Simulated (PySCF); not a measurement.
# One shape, several levels: CH8BNSi (SMILES BN(C)[SiH3])

Aim: a comparison of 6 runs (HF/3-21G, HF/6-31G*, HF/def2-SVP, B3LYP/6-31G*, B2PLYP/cc-pVDZ, TPSSh/cc-pVDZ) of CH8BNSi. 

Program for the calculation: PySCF 2.14.0.

### 1 The molecule

The species is CH8BNSi (12 atoms), meant as a singlet with charge 0. SMILES: `BN(C)[SiH3]`. Geometry: relaxed at PBE0-D4/def2-TZVP.

Bond lengths: B1–N2 1.396 Å, N2–C3 1.458 Å, N2–Si4 1.751 Å, B1–H5 1.197 Å, B1–H6 1.200 Å, C3–H7 1.090 Å, C3–H8 1.095 Å, C3–H9 1.095 Å, Si4–H10 1.488 Å, Si4–H11 1.479 Å, Si4–H12 1.488 Å. Some angles: B1–N2–C3 121.9°, B1–N2–Si4 122.4°, C3–N2–Si4 115.8°, N2–B1–H5 119.3°, N2–B1–H6 119.3°, N2–C3–H7 109.8°, N2–C3–H8 111.1°, N2–C3–H9 111.1°, N2–Si4–H10 109.3°, N2–Si4–H11 109.3°.

### 2 Energy and forces at HF/3-21G (run 1)

calc.py reads:

```python
from pyscf import gto, scf

system = gto.M(
    atom='''
B      1.681478     1.575276     2.086636
N      0.133793     0.257570     0.406291
C     -2.574941    -0.017952     0.832613
Si     1.309391    -1.167473    -2.338158
H      3.894726     1.746296     1.649164
H      0.764961     2.511068     3.937055
H     -3.105576     0.934281     2.580232
H     -3.662289     0.808803    -0.721119
H     -3.106899    -2.011613     0.984358
H      0.751355    -3.923260    -2.268616
H      4.063289    -0.724143    -2.503698
H     -0.004157    -0.092975    -4.580885
''',
    spin=0,
    verbose=4,
    unit='bohr',
    max_memory=1860,
    basis='3-21g',
)

mf = scf.RHF(system)
mf.conv_tol = 1e-10
mf.kernel()
if not mf.converged:
    mf = mf.newton().run(mf.mo_coeff, mf.mo_occ)

e_final = mf.e_tot
print('Final energy', e_final)
grad = mf.nuc_grad_method().kernel()
mf.analyze()
```

The run is started by

```
$ OMP_NUM_THREADS=1 python calc.py
```

What it wrote:

```text
PySCF version 2.14.0

[... 88 lines left out ...]
MO #1   energy= -68.3193205432932  occ= 2
[... 10 lines left out ...]
MO #12  energy= -0.679377762583192 occ= 2
[... 10 lines left out ...]
MO #23  energy= 0.214326575975845  occ= 0
[... 10 lines left out ...]
MO #34  energy= 0.487592518541726  occ= 0
[... 10 lines left out ...]
MO #45  energy= 1.30489639063339   occ= 0
[... 10 lines left out ...]
MO #56  energy= 2.83698633028617   occ= 0
[... 71 lines left out ...]
Dipole moment(X, Y, Z, Debye): -1.22957, -0.64280, -0.66501
```

Run time: 2.8 s. Hardware: 1 thread of Intel Xeon Platinum 8259CL at 2.50GHz (Skylake/Cascade Lake), shared host; peak memory 0.13 GiB.

### 3 Energy and gradient at HF/6-31G(d) (spherical functions) (run 2)

run.py reads:

```python
# BN(C)[SiH3]
import pyscf.grad
from pyscf import gto, scf

mol = gto.M(
    atom='''
B    0.889800   0.833600   1.104200
N    0.070800   0.136300   0.215000
C   -1.362600  -0.009500   0.440600
Si   0.692900  -0.617800  -1.237300
H    2.061000   0.924100   0.872700
H    0.404800   1.328800   2.083400
H   -1.643400   0.494400   1.365400
H   -1.938000   0.428000  -0.381600
H   -1.644100  -1.064500   0.520900
H    0.397600  -2.076100  -1.200500
H    2.150200  -0.383200  -1.324900
H   -0.002200  -0.049200  -2.424100
''',
    verbose=4,
    max_memory=1860,
    charge=0,
    spin=0,
    basis='6-31g*',
)

mf = scf.RHF(mol)
mf.conv_tol = 1e-10
mf.kernel()
if not mf.converged:
    mf = mf.newton().run(mf.mo_coeff, mf.mo_occ)

e_tot = mf.e_tot
print('E(%s) = %.9f' % ('HF', e_tot))
grad = mf.Gradients().kernel()
mf.analyze()
```

The run is started by

```
$ OMP_NUM_THREADS=1 python run.py
```

What it wrote:

```text
PySCF version 2.14.0

[... 88 lines left out ...]
MO #1   energy= -68.7746207556776  occ= 2
[... 14 lines left out ...]
MO #16  energy= -0.503420815066838 occ= 2
[... 14 lines left out ...]
MO #31  energy= 0.365413407890472  occ= 0
[... 14 lines left out ...]
MO #46  energy= 0.931928045979611  occ= 0
[... 14 lines left out ...]
MO #61  energy= 1.53177655700664   occ= 0
[... 14 lines left out ...]
MO #76  energy= 3.07063489662458   occ= 0
[... 91 lines left out ...]
Dipole moment(X, Y, Z, Debye): -1.08583, -0.48649, -0.45298
```

Run time: 11 s. Hardware: 1 thread of Intel Xeon Platinum 8259CL at 2.50GHz (Skylake/Cascade Lake), shared host; peak memory 0.15 GiB.

Runs 3 to 5 aren't shown in full; the table further down has their settings and results.

### 4 Energy and forces at TPSSh/cc-pVDZ (run 6)

geometry.xyz reads:

```xyz
12

B      0.889800     0.833600     1.104200
N      0.070800     0.136300     0.215000
C     -1.362600    -0.009500     0.440600
Si     0.692900    -0.617800    -1.237300
H      2.061000     0.924100     0.872700
H      0.404800     1.328800     2.083400
H     -1.643400     0.494400     1.365400
H     -1.938000     0.428000    -0.381600
H     -1.644100    -1.064500     0.520900
H      0.397600    -2.076100    -1.200500
H      2.150200    -0.383200    -1.324900
H     -0.002200    -0.049200    -2.424100
```

calc.py reads:

```python
import pyscf.grad
from pyscf import gto, dft

mol = gto.M(
    atom='geometry.xyz',
    basis='cc-pvdz',
    verbose=4,
    max_memory=1860,
)

mf = dft.RKS(mol)
mf.xc = 'tpssh'
mf.conv_tol = 1e-10
mf.grids.level = 5
mf.kernel()
if not mf.converged:
    mf = mf.newton().run(mf.mo_coeff, mf.mo_occ)

energy = mf.e_tot
print('E(%s) = %.9f' % ('TPSSH', energy))
grad = mf.Gradients().kernel()
mf.analyze()
```

The run is started by

```
$ OMP_NUM_THREADS=1 python calc.py
```

What it wrote:

```text
PySCF version 2.14.0

[... 106 lines left out ...]
MO #5   energy= -5.23888506865952  occ= 2
[... 18 lines left out ...]
MO #24  energy= 0.0660850297676618 occ= 0
[... 18 lines left out ...]
MO #43  energy= 0.478573144982184  occ= 0
[... 18 lines left out ...]
MO #62  energy= 1.1098798149046    occ= 0
[... 18 lines left out ...]
MO #81  energy= 1.76584338699334   occ= 0
[... 18 lines left out ...]
MO #100 energy= 2.78689458209836   occ= 0
[... 115 lines left out ...]
Dipole moment(X, Y, Z, Debye): -1.30474, -0.63954, -0.63520
```

Run time: 72 s. Hardware: 1 thread of Intel Xeon Platinum 8259CL at 2.50GHz (Skylake/Cascade Lake), shared host; peak memory 1 GiB.

### 5 Overview of the runs

```tsv
run	level	Cartesian functions	integration grid	energy (Eh)	dipole moment (D)	HOMO energy (eV)	LUMO energy (eV)	wall time
1	HF/3-21G	no	–	-408.418962	1.54	-10.81	4.34	2.8 s
2	HF/6-31G* (spherical functions)	no	–	-410.607946	1.27	-10.89	4.04	11 s
3	HF/def2-SVP	no	–	-410.450719	1.30	-11.02	3.72	13 s
4	B3LYP/6-31G* (Cartesian functions)	yes	5	-412.055771	1.55	-7.56	0.31	38 s
5	B2PLYP/cc-pVDZ	no	5	-411.768598	1.44	-8.97	1.55	27 s
6	TPSSh/cc-pVDZ	no	5	-412.083872	1.59	-7.22	-0.22	72 s
```

### 6 Outcome

| quantity | value |
| --- | --- |
| run 6: total energy | -412.08387 Eh |
| run 6: dipole moment | 1.59 D |
| run 6: HOMO energy | -7.22 eV |
| run 6: LUMO energy | -0.22 eV |
| run 6: HOMO–LUMO gap | 7.00 eV |
| run 6: largest force on an atom | 0.790 eV/Å |

**Reading.** The dipole moment (its size) runs from 1.27 D (HF/6-31G*) to 1.59 D (TPSSh/cc-pVDZ). The two ends differ in method and basis. The HOMO–LUMO gap runs from 7.00 eV (TPSSh/cc-pVDZ) to 15.14 eV (HF/3-21G). Totals of different functionals can't be ranked against each other. All runs together took 2.7 min, the longest 72 s.
